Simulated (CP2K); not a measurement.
# Br2 (bromine): PBE/TZV2P-MOLOPT-PBE-GTH (core potential)

What is the vertical ionisation energy of Br2 (bromine) at PBE/TZV2P-MOLOPT-PBE-GTH (core potential)? 

The results are computed with CP2K 2026.2.

1 further run of the same task is left out (set aside as unsound or not needed).

**1. The structure to begin with**

Br2: 2 atoms, total charge 0, spin state singlet. As SMILES, `BrBr`. Geometry: relaxed at PBE0-D4/def2-TZVP.

Bond lengths: Br1–Br2 2.281 Å.

**2. The energy at PBE/TZV2P-MOLOPT-PBE-GTH (core potential)**

The input, molecule.xyz:

```xyz
2

Br     0.972980    -0.325390     0.498520
Br    -0.972980     0.325390    -0.498520
```

The input, calc.inp:

```
&GLOBAL
  PROJECT calc
  RUN_TYPE ENERGY
  PRINT_LEVEL MEDIUM
&END GLOBAL

&FORCE_EVAL
  METHOD Quickstep
  &DFT
    BASIS_SET_FILE_NAME BASIS_MOLOPT_UZH
    POTENTIAL_FILE_NAME POTENTIAL_UZH
    ! Quickstep
    &QS
      METHOD GPW
      EPS_DEFAULT 1.0E-10
    &END QS
    ! real-space grids
    &MGRID
      CUTOFF 400
      REL_CUTOFF 50
      NGRIDS 4
    &END MGRID
    ! no periodic images
    &POISSON
      PERIODIC NONE
      POISSON_SOLVER MULTIPOLE
    &END POISSON
    &SCF
      SCF_GUESS ATOMIC
      EPS_SCF 1.0E-06
      MAX_SCF 150
      ADDED_MOS 3
      &DIAGONALIZATION
        ALGORITHM STANDARD
      &END DIAGONALIZATION
      &MIXING
        METHOD DIRECT_P_MIXING
        ALPHA 0.4
      &END MIXING
    &END SCF
    ! functional
    &XC
      &XC_FUNCTIONAL PBE
      &END XC_FUNCTIONAL
    &END XC
    ! extra output
    &PRINT
      &MOMENTS
        PERIODIC F
        REFERENCE COM
        MAX_MOMENT 1
      &END MOMENTS
      &MO ON
        ENERGIES T
        OCCUPATION_NUMBERS T
        NDIGITS 6
        &EACH
          QS_SCF 0
        &END EACH
        ADD_LAST NUMERIC
      &END MO
      &HIRSHFELD OFF
      &END HIRSHFELD
    &END PRINT
  &END DFT
  ! atoms, cell and kinds
  &SUBSYS
    ! vacuum box
    &CELL
      ABC 8.9 7.7 8
      PERIODIC NONE
    &END CELL
    &TOPOLOGY
      COORD_FILE_NAME molecule.xyz
      COORD_FILE_FORMAT XYZ
      &CENTER_COORDINATES
      &END CENTER_COORDINATES
    &END TOPOLOGY
    &KIND Br
      BASIS_SET TZV2P-MOLOPT-PBE-GTH-q7
      POTENTIAL GTH-PBE-q7
    &END KIND
  &END SUBSYS
&END FORCE_EVAL
```

On the command line:

```bash
$ OMP_NUM_THREADS=1 cp2k.psmp calc.inp > calc.out
```

Output:

```text
CP2K| version string:                                       CP2K version 2026.2
[...]
 GLOBAL| Method name                                                        CP2K
[...]
 GLOBAL| Run type                                                         ENERGY
[...]
 DFT| Spin restricted Kohn-Sham (RKS) calculation                            RKS
 DFT| Multiplicity                                                             1
[...]
 DFT| Charge                                                                   0
[...]
 FUNCTIONAL| PBE:
 QS| Method:                                                                 GPW
[...]
 QS| Density cutoff [a.u.]:                                                200.0
[...]
 QS| Relative density cutoff [a.u.]:                                        25.0
[...]
                             - Atoms:                                          2
[...]
                             - Spherical basis functions:                     58
[...]
 Number of electrons:                                                         14
[...]
     1 P_Mix/Diag. 0.40E+00    0.6     0.57728883       -26.8801727284 -2.69E+01
[...]
    10 DIIS/Diag.  0.62E-06    0.7     0.00000026       -26.8228716511 -4.19E-11
  *** SCF run converged in    10 steps ***
[...]
  Overlap energy of the core charge distribution:               0.00000001272336
  Self energy of the core charge distribution:                -55.24197744365660
  Core Hamiltonian energy:                                     12.34139864045863
  Hartree energy:                                              21.24865243910402
  Exchange-correlation energy:                                 -5.17094529973124
  Total energy:                                               -26.82287165110183
[...]
                     Mulliken Population Analysis
 #  Atom  Element  Kind  Atomic population                           Net charge
       1     Br       1          7.000000                             -0.000000
       2     Br       1          7.000000                              0.000000
 # Total charge                             14.000000                 -0.000000
[...]
  Dipole moment [Debye]
    X= -0.5784228E-10 Y=  0.2027031E-10 Z= -0.2855542E-10  Total=      0.0000000
 ENERGY| Total FORCE_EVAL ( QS ) energy [hartree]            -26.822871651101831
[...]
```

It took 7.5 s on 1 thread of Arm Neoverse V1, shared host; peak memory 0.49 GiB.

**3. The doublet cation**

The input, run.inp:

```
&GLOBAL
    PROJECT_NAME run
    RUN_TYPE ENERGY
    PRINT_LEVEL MEDIUM
&END GLOBAL

&FORCE_EVAL
    METHOD QS
    &DFT
        BASIS_SET_FILE_NAME BASIS_MOLOPT_UZH
        POTENTIAL_FILE_NAME POTENTIAL_UZH
        CHARGE 1
        MULTIPLICITY 2
        SPIN_POLARIZED T
        &QS
            METHOD GPW
            EPS_DEFAULT 1.0E-10
        &END QS
        &MGRID
            CUTOFF 400
            REL_CUTOFF 50
            NGRIDS 4
        &END MGRID
        &POISSON
            PERIODIC NONE
            POISSON_SOLVER MULTIPOLE
        &END POISSON
        &SCF
            SCF_GUESS ATOMIC
            EPS_SCF 1.0E-06
            MAX_SCF 40
            &OT
                MINIMIZER CG
                PRECONDITIONER FULL_SINGLE_INVERSE
            &END OT
            &OUTER_SCF
                EPS_SCF 1.0E-06
                MAX_SCF 5
            &END OUTER_SCF
        &END SCF
        &XC
            &XC_FUNCTIONAL PBE
            &END XC_FUNCTIONAL
        &END XC
        &PRINT
            &MOMENTS
                PERIODIC F
                REFERENCE COM
                MAX_MOMENT 1
            &END MOMENTS
            &MO_CUBES
                NLUMO 5
                NHOMO -1
                WRITE_CUBE F
            &END MO_CUBES
            &HIRSHFELD OFF
            &END HIRSHFELD
        &END PRINT
    &END DFT
    &SUBSYS
        &CELL
            ABC 8.9 7.7 8
            PERIODIC NONE
        &END CELL
        &COORD
            Br     0.972980    -0.325390     0.498520
            Br    -0.972980     0.325390    -0.498520
        &END COORD
        &TOPOLOGY
            &CENTER_COORDINATES
            &END CENTER_COORDINATES
        &END TOPOLOGY
        &KIND Br
            BASIS_SET TZV2P-MOLOPT-PBE-GTH-q7
            POTENTIAL GTH-PBE-q7
        &END KIND
    &END SUBSYS
&END FORCE_EVAL
```

On the command line:

```bash
$ OMP_NUM_THREADS=1 cp2k.psmp -i run.inp > run.out 2>&1
```

Output:

```text
CP2K| version string:                                       CP2K version 2026.2
[...]
 GLOBAL| Method name                                                        CP2K
[...]
 GLOBAL| Run type                                                         ENERGY
[...]
 DFT| Spin unrestricted (spin-polarized) Kohn-Sham calculation               UKS
 DFT| Multiplicity                                                             2
[...]
 DFT| Charge                                                                   1
[...]
 FUNCTIONAL| PBE:
 QS| Method:                                                                 GPW
[...]
 QS| Density cutoff [a.u.]:                                                200.0
[...]
 QS| Relative density cutoff [a.u.]:                                        25.0
[...]
                             - Atoms:                                          2
[...]
                             - Spherical basis functions:                     58
[...]
 Number of electrons:                                                          7
[...]
     1 OT CG       0.80E-01    1.0     0.05584565       -25.7813735872 -2.58E+01
[...]
    36 OT CG       0.21E+00    1.1     0.00000083       -26.4477909625 -1.50E-10
  *** SCF run converged in    36 steps ***
[...]
  Overlap energy of the core charge distribution:               0.00000001272336
  Self energy of the core charge distribution:                -55.24197744365660
  Core Hamiltonian energy:                                     12.02647871584206
  Hartree energy:                                              21.62111132474547
  Exchange-correlation energy:                                 -4.85340357218747
  Total energy:                                               -26.44779096253317
[...]
                     Mulliken Population Analysis
 #  Atom  Element  Kind  Atomic population (alpha,beta) Net charge  Spin moment
       1     Br       1         3.500000     2.999999     0.500001     0.500001
       2     Br       1         3.500000     3.000001     0.499999     0.499999
 # Total charge and spin        7.000000     6.000000     1.000000     1.000000
[...]
  Dipole moment [Debye]
    X= -0.5835166E-05 Y=  0.2048292E-04 Z=  0.1261769E-04  Total=      0.0000248
[...]
 HOMO - LUMO gap [eV] :    0.089323
 ENERGY| Total FORCE_EVAL ( QS ) energy [hartree]            -26.447790962533173
[...]
```

Wall time 3.3 min (1 thread of Arm Neoverse V1, shared host); peak memory 0.61 GiB.

**4. Results**

At PBE/TZV2P-MOLOPT-PBE-GTH (core potential):

| quantity | value |
| --- | --- |
| singlet Br2: total energy | -26.82287 Eh |
| singlet Br2: dipole moment | 0.00 D |
| singlet Br2: HOMO energy | -6.68 eV |
| singlet Br2: LUMO energy | -4.39 eV |
| singlet Br2: HOMO–LUMO gap | 2.30 eV |
| doublet cation: total energy | -26.44779 Eh |
| doublet cation: HOMO energy (highest over α and β) | -13.83 eV |
| doublet cation: LUMO energy (lowest over α and β) | -13.74 eV |
| doublet cation: ⟨S²⟩ | 0.752 |
| vertical ionisation energy (to the doublet cation) | 10.206 eV |

Removing an electron at fixed nuclei costs 10.21 eV (985 kJ/mol). The negative HOMO energy of the first species, 6.68 eV, lies 3.52 eV below that difference.
